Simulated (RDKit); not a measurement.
**CHF2I (difluoroiodomethane) at 3 levels**

Wanted: a comparison of 3 runs (MMFF94, UFF, extended Hückel) of CHF2I (difluoroiodomethane). 

Program for the calculation: RDKit 2026.09.1.

2 further runs of the same task are left out: 2 set aside as unsound or not needed.

### Step 1. The molecule

The species is CHF2I (5 atoms), meant as a singlet with charge 0. As SMILES, `FC(F)I`. The shape is that of a PBE0-D4/def2-TZVP optimisation.

Bond lengths: F1–C2 1.334 Å, C2–F3 1.334 Å, C2–I4 2.153 Å, C2–H5 1.090 Å. Angles: F1–C2–F3 108.5°, F1–C2–I4 110.0°, F3–C2–I4 110.0°, F1–C2–H5 110.2°, F3–C2–H5 110.2°, I4–C2–H5 108.0°.

### Step 2. The energy at MMFF94 (run 1)

The input, mol.xyz:

```xyz
5

F      0.211000    -0.537300     1.259800
C      0.192700    -0.022000     0.029500
F      0.626100    -0.950000    -0.825200
I     -1.810300     0.574600    -0.487400
H      0.830500     0.861000    -0.018300
```

The input, ff.py:

```python
import json
import numpy as np
from rdkit import Chem
from rdkit.Chem import AllChem
from rdkit.Chem import rdDetermineBonds

mol = Chem.MolFromXYZFile("mol.xyz")
rdDetermineBonds.DetermineBonds(mol, charge=0)
print("perceived SMILES:", Chem.MolToSmiles(Chem.RemoveHs(mol)))
symbols = [a.GetSymbol() for a in mol.GetAtoms()]
start = mol.GetConformer().GetPositions().copy()

props = AllChem.MMFFGetMoleculeProperties(mol, mmffVariant="MMFF94")
ff = AllChem.MMFFGetMoleculeForceField(mol, props)
e = ff.CalcEnergy()
g = np.array(ff.CalcGrad()).reshape(-1, 3)
print(f"MMFF94 energy {e:.5f} kcal/mol, gradient norm {np.linalg.norm(g):.4f} kcal/mol/angstrom")
print("atom  type  charge   gradient")
for i, a in enumerate(symbols):
    print(f"{a:<2}{i + 1:<3} {props.GetMMFFAtomType(i):4d} {props.GetMMFFPartialCharge(i):8.4f}  " + " ".join(f"{c:9.4f}" for c in g[i]))
names = ["Bond", "Angle", "StretchBend", "Oop", "Torsion", "VdW", "Ele"]
terms = []
for name in names:
    for other in names:
        getattr(props, f"SetMMFF{other}Term")(other == name)
    terms.append(AllChem.MMFFGetMoleculeForceField(mol, props).CalcEnergy())
    print(f"{name:<12} {terms[-1]:11.5f} kcal/mol")
json.dump(dict(symbols=symbols, start=start.tolist(), energy=e, gradient=g.tolist(), charges_other=[props.GetMMFFPartialCharge(i) for i in range(len(symbols))], atom_types=[str(props.GetMMFFAtomType(i)) for i in range(len(symbols))], energy_term_names=names, energy_terms=terms), open("results.json", "w"))
```

Run with:

```bash
$ python ff.py
```

What it wrote:

```text
perceived SMILES: FC(F)I
MMFF94 energy 1.32982 kcal/mol, gradient norm 45.4512 kcal/mol/angstrom
atom  type  charge   gradient
F 1     11  -0.3400     1.5527    7.7067  -15.5913
C 2      1   0.8700    17.4070  -29.6122    9.3362
F 3     11  -0.3400    -3.7535   12.9761   11.0518
I 4     14  -0.1900    -8.8383    7.4496   -3.2362
H 5      5   0.0000    -6.3679    1.4799   -1.5605
Bond             1.04893 kcal/mol
Angle            0.75421 kcal/mol
StretchBend     -0.47333 kcal/mol
Oop              0.00000 kcal/mol
Torsion          0.00000 kcal/mol
VdW              0.00000 kcal/mol
Ele              0.00000 kcal/mol
```

It took 0.31 s on 1 thread of Arm Neoverse N1, shared host.

### Step 3. A single-point energy at UFF (run 2)

The input, mol.sdf:

```

     RDKit          3D

  5  4  0  0  0  0  0  0  0  0999 V2000
    0.2110   -0.5373    1.2598 F   0  0  0  0  0  0  0  0  0  0  0  0
    0.1927   -0.0220    0.0295 C   0  0  0  0  0  0  0  0  0  0  0  0
    0.6261   -0.9500   -0.8252 F   0  0  0  0  0  0  0  0  0  0  0  0
   -1.8103    0.5746   -0.4874 I   0  0  0  0  0  0  0  0  0  0  0  0
    0.8305    0.8610   -0.0183 H   0  0  0  0  0  0  0  0  0  0  0  0
  2  1  1  0
  3  2  1  0
  4  2  1  0
  5  2  1  0
M  END
$$$$
```

The input, job.py:

```python
import json
import numpy as np
from rdkit import Chem
from rdkit.Chem import AllChem

mol = Chem.MolFromMolFile("mol.sdf", removeHs=False)
symbols = [a.GetSymbol() for a in mol.GetAtoms()]
start = mol.GetConformer().GetPositions().copy()

ff = AllChem.UFFGetMoleculeForceField(mol)
e = ff.CalcEnergy()
g = np.array(ff.CalcGrad()).reshape(-1, 3)
print(f"UFF energy {e:.5f} kcal/mol, gradient norm {np.linalg.norm(g):.4f} kcal/mol/angstrom")
json.dump(dict(symbols=symbols, start=start.tolist(), energy=e, gradient=g.tolist()), open("results.json", "w"))
```

Run with:

```bash
$ python job.py
```

What it wrote:

```text
UFF energy 2.17223 kcal/mol, gradient norm 73.2018 kcal/mol/angstrom
```

Run time: 0.3 s. Hardware: 1 thread of Arm Neoverse N1, shared host.

### Step 4. Energy and one-electron properties at extended Hückel (run 3)

mol.xyz is that of step 2.

The input, job.py:

```python
# eht eht with RDKit
import json
import numpy as np
from rdkit import Chem
from rdkit.Chem import AllChem
from rdkit.Chem import rdDetermineBonds
from rdkit.Chem import rdEHTTools

molecule = Chem.MolFromXYZFile("mol.xyz")
symbols = [a.GetSymbol() for a in molecule.GetAtoms()]
start = molecule.GetConformer().GetPositions().copy()

ok, res = rdEHTTools.RunMol(molecule, keepOverlapAndHamiltonianMatrices=True)
if not ok:
    raise RuntimeError("the extended Hueckel run failed")
eps = np.array(res.GetOrbitalEnergies())
nel = res.numElectrons
homo = (nel + 1) // 2 - 1
print(f"{res.numOrbitals} orbitals, {nel} valence electrons, sum of one-electron energies {res.totalEnergy:.4f} eV")
for i in range(max(0, homo - 5), min(len(eps), homo + 6)):
    print(f"{i + 1:4d} {eps[i]:10.4f} eV", "(HOMO)" if i == homo else "(LUMO)" if i == homo + 1 else "")
q = np.array(res.GetAtomicCharges())
print("Mulliken charges:", " ".join(f"{a}{i + 1}={c:+.3f}" for i, (a, c) in enumerate(zip(symbols, q))))
op = res.GetReducedOverlapPopulationMatrix()
pairs = [(k, i, op[i * (i + 1) // 2 + k]) for i in range(len(symbols)) for k in range(i) if abs(op[i * (i + 1) // 2 + k]) > 0.1]
print("reduced overlap populations above 0.1")
for k, i, p in pairs:
    print(f"  {symbols[k]}{k + 1}-{symbols[i]}{i + 1} {p:7.3f}")
json.dump(dict(symbols=symbols, start=start.tolist(), energy=res.totalEnergy * 23.060548, homo=eps[homo], lumo=eps[homo + 1] if homo + 1 < len(eps) else None, orbital_energies=eps.round(4).tolist(), charges_mulliken=q.tolist(), bond_orders=[[k + 1, i + 1, round(p, 4)] for k, i, p in pairs], nel=nel), open("results.json", "w"))
```

Run with:

```bash
$ python job.py
```

What it wrote:

```text
17 orbitals, 26 valence electrons, sum of one-electron energies -538.9697 eV
   8   -17.8810 eV
   9   -17.6963 eV
  10   -16.3701 eV
  11   -13.6706 eV
  12   -12.6413 eV
  13   -12.5646 eV (HOMO)
  14    -1.9133 eV (LUMO)
  15     9.1721 eV
  16    10.8029 eV
  17    24.5580 eV
Mulliken charges: F1=-0.570 C2=+1.275 F3=-0.570 I4=-0.132 H5=-0.004
reduced overlap populations above 0.1
  F1-C2   0.517
  C2-F3   0.517
  C2-I4   0.607
  C2-H5   0.802
```

Run time: 0.31 s. Hardware: 1 thread of Arm Neoverse N1, shared host.

Atomic charges (e):

```csv
atom,Mulliken
F1,-0.570
C2,+1.275
F3,-0.570
I4,-0.132
H5,-0.004
```

### Step 5. All runs side by side

```csv
run,level,task,energy (Eh),largest force (eV/Å),wall time
1,MMFF94,energy,0.002119,1.544,0.31 s
2,UFF,energy,0.003462,1.913,0.3 s
3,extended Hückel,properties,-19.806772,–,0.31 s
```

### Step 6. Results

| quantity | value |
| --- | --- |
| run 3: sum of orbital energies | -19.80677 Eh |
| run 3: HOMO energy | -12.56 eV |
| run 3: LUMO energy | -1.91 eV |
| run 3: HOMO–LUMO gap | 10.65 eV |

Force-field and semi-empirical energies have zeros of their own, so their totals don't compare. All runs together took 0.92 s, the longest 0.31 s.
